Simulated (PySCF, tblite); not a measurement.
**C4H7BF2: geometry, infrared bands and NMR shifts**

What infrared bands and NMR shifts should C4H7BF2 (`CC1(B(F)F)CC1`) show?

The runs use tblite 0.8.0 and PySCF 2.14.0, with density-fitted response routines of our own; the level of theory stands in each step. All values are computed, except where a source is named. Atoms are numbered from 0 throughout.

## 1. Starting geometry

14 atoms, charge 0, multiplicity 1; geometry from: force field or distance geometry start.

Bonds of the start (Å): C0–C1 1.50, C1–B2 1.56, B2–F3 1.45, B2–F4 1.44, C1–C5 1.50, C5–C6 1.50, C6–C1 1.50, C0–H7 1.12, C0–H8 1.12, C0–H9 1.10, C5–H10 1.12, C5–H11 1.11, C6–H12 1.10, C6–H13 1.12.

## 2. Optimising the geometry with GFN2-xTB

What the job is given:

```
{"job": {"kind": "relax", "xc": "GFN2-xTB", "basis": "xTB"}, "charge": 0, "multiplicity": 1}
C     -0.701500    -1.356200     0.154900
C     -0.141400     0.025500    -0.013300
B     -1.187100     1.178100     0.005300
F     -1.947900     1.408500     1.219700
F     -1.358400     2.097200    -1.088100
C      1.168400     0.405800     0.617700
C      1.102900     0.114100    -0.855200
H     -1.104800    -1.482800     1.192400
H     -1.587900    -1.429200    -0.528000
H      0.001300    -2.172000    -0.068400
H      1.252200     1.475000     0.924200
H      1.788900    -0.334400     1.160000
H      1.202500     0.950500    -1.562700
H      1.512200    -0.880400    -1.180900
```

Command:

```console
$ OMP_NUM_THREADS=1 python probes_run.py task.json out
```

The driver reads the jobs from task.json and runs them one after another.

Log:

```text
step      E/eV     max force
  0    -622.47493    3.549
  1    -622.95162    2.266
  2    -623.10862    2.460
  3    -623.17173    0.893
  4    -623.21005    0.336
  5    -623.22373    0.346
  6    -623.23124    0.256
  7    -623.23923    0.240
  8    -623.24641    0.242
  9    -623.25268    0.234
 10    -623.25818    0.215
 11    -623.26360    0.180
 12    -623.26889    0.205
 13    -623.27467    0.216
 14    -623.28147    0.241
 15    -623.28885    0.197
 16    -623.29527    0.185
 17    -623.30003    0.164
 18    -623.30354    0.148
 19    -623.30656    0.124
 20    -623.31025    0.156
 21    -623.31481    0.166
 22    -623.31944    0.168
 23    -623.32322    0.152
 24    -623.32590    0.116
 25    -623.32831    0.123
 26    -623.33139    0.133
 27    -623.33505    0.165
 28    -623.33915    0.187
 29    -623.34436    0.182
 30    -623.35151    0.226
 31    -623.35842    0.454
 32    -623.36290    0.261
 33    -623.37136    0.250
 34    -623.37623    0.280
 35    -623.38030    0.271
 36    -623.38646    0.183
 37    -623.39119    0.393
 38    -623.39762    0.239
 39    -623.40032    0.222
 40    -623.40316    0.171
 41    -623.40865    0.140
 42    -623.41100    0.122
 43    -623.41359    0.122
 44    -623.41510    0.109
 45    -623.41567    0.165
 46    -623.41743    0.107
 47    -623.41886    0.112
 48    -623.42127    0.116
 49    -623.42235    0.105
 50    -623.42324    0.093
 51    -623.42426    0.082
 52    -623.42528    0.080
 53    -623.42592    0.054
 54    -623.42627    0.049
 55    -623.42652    0.038
 56    -623.42673    0.035
 57    -623.42690    0.038
 58    -623.42701    0.029
 59    -623.42708    0.026
 60    -623.42713    0.016
 61    -623.42717    0.015
 62    -623.42721    0.018
 63    -623.42725    0.013
 64    -623.42728    0.015
 65    -623.42731    0.017
 66    -623.42734    0.015
 67    -623.42739    0.020
 68    -623.42743    0.018
 69    -623.42747    0.013
 70    -623.42749    0.012
 71    -623.42751    0.010
 72    -623.42753    0.009
```

The steps of the relaxation: (not every step is listed)

| step | energy from step 0 (eV) | largest force (eV/Å) |
| --- | --- | --- |
| 0 | 0.0000 | 3.5488 |
| 1 | -0.4767 | 2.2658 |
| 2 | -0.6337 | 2.4601 |
| 3 | -0.6968 | 0.8927 |
| 4 | -0.7351 | 0.3359 |
| 5 | -0.7488 | 0.3456 |
| 6 | -0.7563 | 0.2555 |
| 7 | -0.7643 | 0.2397 |
| 8 | -0.7715 | 0.2418 |
| 13 | -0.7997 | 0.2158 |
| 18 | -0.8286 | 0.1478 |
| 23 | -0.8483 | 0.1521 |
| 28 | -0.8642 | 0.1870 |
| 33 | -0.8964 | 0.2501 |
| 38 | -0.9227 | 0.2388 |
| 43 | -0.9387 | 0.1216 |
| 48 | -0.9463 | 0.1164 |
| 53 | -0.9510 | 0.0544 |
| 58 | -0.9521 | 0.0294 |
| 63 | -0.9523 | 0.0129 |
| 67 | -0.9525 | 0.0199 |
| 68 | -0.9525 | 0.0179 |
| 69 | -0.9525 | 0.0130 |
| 70 | -0.9526 | 0.0124 |
| 71 | -0.9526 | 0.0100 |
| 72 | -0.9526 | 0.0092 |

Distances of close pairs at the start and the end, largest changes first:

| bond | before (Å) | after (Å) | change (Å) |
| --- | --- | --- | --- |
| B2–F3 | 1.451 | 1.321 | -0.130 |
| B2–F4 | 1.439 | 1.323 | -0.116 |
| C6–H13 | 1.124 | 1.079 | -0.044 |
| C5–H10 | 1.115 | 1.079 | -0.036 |
| C0–H8 | 1.121 | 1.088 | -0.033 |
| C0–H7 | 1.120 | 1.088 | -0.032 |
| C5–H11 | 1.108 | 1.079 | -0.029 |
| C6–H12 | 1.100 | 1.079 | -0.021 |

The final coordinates are the input of the step that follows.

## 3. Vibrational analysis with GFN2-xTB

What the job is given:

```
{"job": {"kind": "ir", "xc": "GFN2-xTB", "basis": "xTB"}, "charge": 0, "multiplicity": 1}
C     -0.695447    -1.341912     0.318631
C     -0.162444     0.047964     0.016798
B     -1.185015     1.216318     0.022455
F     -2.466211     1.064185     0.306577
F     -0.847020     2.465377    -0.252134
C      1.252430     0.357236     0.488151
C      1.004790     0.130628    -0.956668
H     -1.213205    -1.350360     1.275582
H     -1.403115    -1.649438    -0.449021
H      0.114263    -2.066811     0.353617
H      1.467224     1.360902     0.821043
H      1.752634    -0.412207     1.055907
H      1.049536     0.976361    -1.625113
H      1.330902    -0.798715    -1.397992
```

Log:

```text
mode    cm-1     km/mol
  1      53.4      0.00
  2     135.8      0.42
  3     146.7      0.81
  4     191.2      1.58
  5     293.0      4.92
  6     348.5      0.93
  7     391.7      0.95
  8     442.0     14.72
  9     572.7     93.71
 10     647.5      1.65
 11     802.2      0.94
 12     886.3      4.31
 13     890.2     12.20
 14     930.2      1.65
 15     967.3      5.87
 16    1060.9     10.88
 17    1064.9      0.41
 18    1094.6      4.43
 19    1109.3      8.87
 20    1150.9      0.12
 21    1161.6    215.10
 22    1256.0    374.95
 23    1321.2    101.72
 24    1360.6    177.50
 25    1414.6      3.51
 26    1430.8      0.37
 27    1478.7      1.82
 28    1489.0      3.37
 29    1498.5     13.08
 30    3024.7     27.12
 31    3033.1     26.34
 32    3037.4     21.10
 33    3091.1     20.32
 34    3091.3     11.92
 35    3098.7      7.35
 36    3114.6     41.30
```

Which atoms move in the most intense modes:

| cm⁻¹ | km/mol | atoms |
| --- | --- | --- |
| 573 | 93.7 | B2 73 % |
| 1162 | 215.1 | B2 33 %, C1 17 % |
| 1256 | 374.9 | B2 73 %, F3 14 %, F4 12 % |
| 1321 | 101.7 | C1 45 %, B2 18 % |
| 1361 | 177.5 | C1 36 %, B2 20 % |
| 3025 | 27.1 | H8 66 %, H7 24 % |
| 3033 | 26.3 | H9 60 %, H7 26 % |
| 3115 | 41.3 | H12 31 %, H10 28 %, H13 16 %, H11 15 % |

## 4. Shielding tensors: PBE0/pcSseg-1

Same as in step 3 but for these lines:

```diff
@@ -1,2 +1,2 @@
-{"job": {"kind": "ir", "xc": "GFN2-xTB", "basis": "xTB"}, "charge": 0, "multiplicity": 1}
+{"job": {"kind": "nmr", "xc": "PBE0", "basis": "pcSseg-1"}, "charge": 0, "multiplicity": 1}
 C     -0.695447    -1.341912     0.318631
```

Method: GIAO PBE0/pcSseg-1 NMR shielding, non-relativistic, gas phase.

Log:

```text
coarse grid: 11944 points
cycle   1  E = -380.7092806112  dE =  8.754e-01  |g| = 6.454e-01  |ddm| = 3.218e+00
cycle   2  E = -380.6673551056  dE =  4.193e-02  |g| = 8.646e-01  |ddm| = 8.161e-01
cycle   3  E = -380.7836183337  dE = -1.163e-01  |g| = 4.946e-02  |ddm| = 4.522e-01
cycle   4  E = -380.7840097161  dE = -3.914e-04  |g| = 2.774e-02  |ddm| = 5.975e-02
cycle   5  E = -380.7841815377  dE = -1.718e-04  |g| = 4.777e-03  |ddm| = 2.489e-02
cycle   6  E = -380.7841864337  dE = -4.896e-06  |g| = 1.227e-03  |ddm| = 6.321e-03
final grid: 116856 points
cycle   7  E = -380.8340396460  dE = -7.023e-05  |g| = 7.891e-03  |ddm| = 3.093e-02
cycle   8  E = -380.8340331025  dE =  6.544e-06  |g| = 9.419e-03  |ddm| = 1.450e-02
cycle   9  E = -380.8340551944  dE = -2.209e-05  |g| = 5.847e-04  |ddm| = 8.062e-03
cycle  10  E = -380.8340552460  dE = -5.156e-08  |g| = 2.741e-04  |ddm| = 6.504e-04
cycle  11  E = -380.8340552579  dE = -1.197e-08  |g| = 6.361e-05  |ddm| = 1.767e-04
cycle  12  E = -380.8340552587  dE = -7.173e-10  |g| = 1.362e-05  |ddm| = 6.363e-05
converged SCF energy = -380.8340552587

GIAO shielding tensors (ppm)
atom      isotropic    diamagn.    paramagn.     s11        s22        s33       span
  0 C      164.546     245.217     -80.670    142.323    161.627    189.688     47.365
  1 C      184.705     257.529     -72.824    144.572    174.960    234.583     90.011
  2 B       71.279     193.565    -122.286     36.993     79.019     97.824     60.830
  3 F      243.670     468.318    -224.649     59.140    294.230    377.639    318.499
  4 F      262.398     469.388    -206.990     94.107    310.377    382.709    288.602
  5 C      169.795     251.462     -81.668    134.688    174.288    200.408     65.720
  6 C      171.024     251.524     -80.500    137.034    174.599    201.440     64.406
  7 H       29.955      29.759       0.196     25.456     27.288     37.120     11.664
  8 H       30.029      29.737       0.292     25.635     27.129     37.324     11.689
  9 H       31.780      30.658       1.122     26.694     29.867     38.778     12.084
 10 H       30.827      31.396      -0.569     24.702     27.891     39.889     15.188
 11 H       31.248      31.654      -0.405     25.467     28.235     40.042     14.575
 12 H       30.818      31.414      -0.596     24.678     27.882     39.894     15.216
 13 H       31.271      31.667      -0.396     25.447     28.262     40.104     14.657
```

Wall time 20 s (1 thread of Arm Neoverse V2, shared host); peak memory 0.72 GiB.

The references, computed at this level on geometries of the same kind, shield at (ppm): 1H TMS 31.72, 13C TMS 186.9, 19F CFCl3 170.9, 11B BF3·OEt2 100.1. Their shielding less the atom's gives the shift. The references are single molecules in the gas phase. Atoms listed in one row are averaged.

| atoms | environment | σ (ppm) | δ (ppm) | δ scaled to CDCl3 |
| --- | --- | --- | --- | --- |
| C0 | methyl carbon | 164.5 | 22.4 | 19.9 |
| C5, C6 | three-membered-ring carbon | 170.4 | 16.5 | 14.2 |
| C1 | three-membered-ring carbon | 184.7 | 2.2 | 0.3 |
| H7, H8, H9 | hydrogen on a methyl carbon | 30.59 | 1.13 | 1.17 |
| H10, H12 | hydrogen on a three-membered-ring carbon | 30.82 | 0.89 | 0.95 |
| H11, H13 | hydrogen on a three-membered-ring carbon | 31.26 | 0.46 | 0.54 |
| B2 | boron bonded to C, 2 F | 71.3 | 28.8 | – |
| F3, F4 | fluorine bonded to B | 253.0 | -82.1 | – |

The scaled column applies a straight-line fit of computed shieldings to shifts measured in CDCl3, and one for carbons that bear F (root-mean-square error 0.16 ppm for H, 1.9 ppm for C).

The run also stored atomic charges by several schemes (e):

| atoms | Mulliken | IAO | Hirshfeld | ESP fit |
| --- | --- | --- | --- | --- |
| C0 | -0.14 | -0.41 | -0.12 | -0.69 |
| C1 | -0.66 | -0.17 | -0.07 | 0.11 |
| B2 | 0.81 | 0.72 | 0.31 | 0.63 |
| F3, F4 | -0.29 | -0.32 | -0.14 | -0.28 |
| C5, C6 | -0.15 | -0.27 | -0.08 | -0.31 |

Mayer bond orders: C0–C1 1.04, C1–B2 0.93, B2–F3 1.13, B2–F4 1.10, C1–C5 0.91, C5–C6 0.98, C6–C1 0.91.

Ring of atoms C1, C5, C6: NICS(0) -45.9, NICS(1) -8.8, NICS(1)zz -25.0 ppm.

In rings of three or four atoms NICS is ruled by the nearby σ bonds, so it says little on aromaticity.

Orbitals, density, ELF and potential are computed afterwards from the orbital file.

Frontier orbitals at PBE0/pcSseg-1, with the share of their density that lies nearest to each atom:

| orbital | energy (eV) | lies on |
| --- | --- | --- |
| HOMO | -8.40 | C1 35 %; C5, C6 about 14 % each; H7, H8 about 7 % each |
| LUMO | 0.32 | B2 51 %; F3, F4 about 10 % each |

ELF in a plane through or near 6 of the atoms.

Ten even steps from '0' (0.00) to '9' (1.00):
```
0000000000000000000000000000
0000000000000000000000000000
0000000000011000000000000000
0000000012565200343100000000
0000000247888404788630000000
0000000368437526747851000000
0000000146776156878861000000
0000000000014312223310000000
0000000110037997200000000000
0000012565675624210000000000
0000013635288246664200000000
0000001466763125898520000000
0000002899982003677530000000
0000003999993000112110000000
0000001699840000000000000000
0000000011000000000000000000
0000000000000000000000000000
0000000000000000000000000000
0000000000000000000000000000
0000000000000000000000000000
```
The map spans 9.3 Å across and 10.3 Å up, centred on the molecule. Atoms in the plane (x, y in Å): C0 (-1.5, -0.4), C1 (-0.1, 0.2), B2 (0.1, 1.7), F3 (-0.9, 2.5), F4 (1.3, 2.3), H9 (-1.5, -1.5).

On the surface of density 0.002 e/bohr³ the electrostatic potential runs from -0.86 V near F3 to 1.46 V near B2.

## 5. Results

| quantity | value |
| --- | --- |
| strongest single infrared mode (GFN2-xTB) | 1256 cm⁻¹, 375 km/mol |
| zero-point energy (GFN2-xTB) | 67.3 kcal/mol |
| 13C shifts against TMS (PBE0/pcSseg-1) | 22.4, 16.5, 2.2 ppm |
| 1H shifts against TMS (PBE0/pcSseg-1) | 1.13, 0.89, 0.46 ppm |
| 11B shifts against BF3·OEt2 (PBE0/pcSseg-1) | 28.8 ppm |
| 19F shifts against CFCl3 (PBE0/pcSseg-1) | -82.1 ppm |
| surface potential, least and greatest | -0.86 V and 1.46 V |

In words: The optimisation took 72 steps and gained 0.953 eV; among the bonded pairs, B2–F3 changed most, from 1.451 to 1.321 Å. All 36 modes are real, so the xTB geometry is a minimum. The strongest single mode, at 1256 cm⁻¹, moves mainly B2. GFN2-xTB is a fitted tight-binding method: band positions and strengths are rough. Its intensities can rank the bands wrongly. At PBE0/pcSseg-1: The widest tensor belongs to F3, F4: span 304 ppm, with a paramagnetic part of -216 ppm.
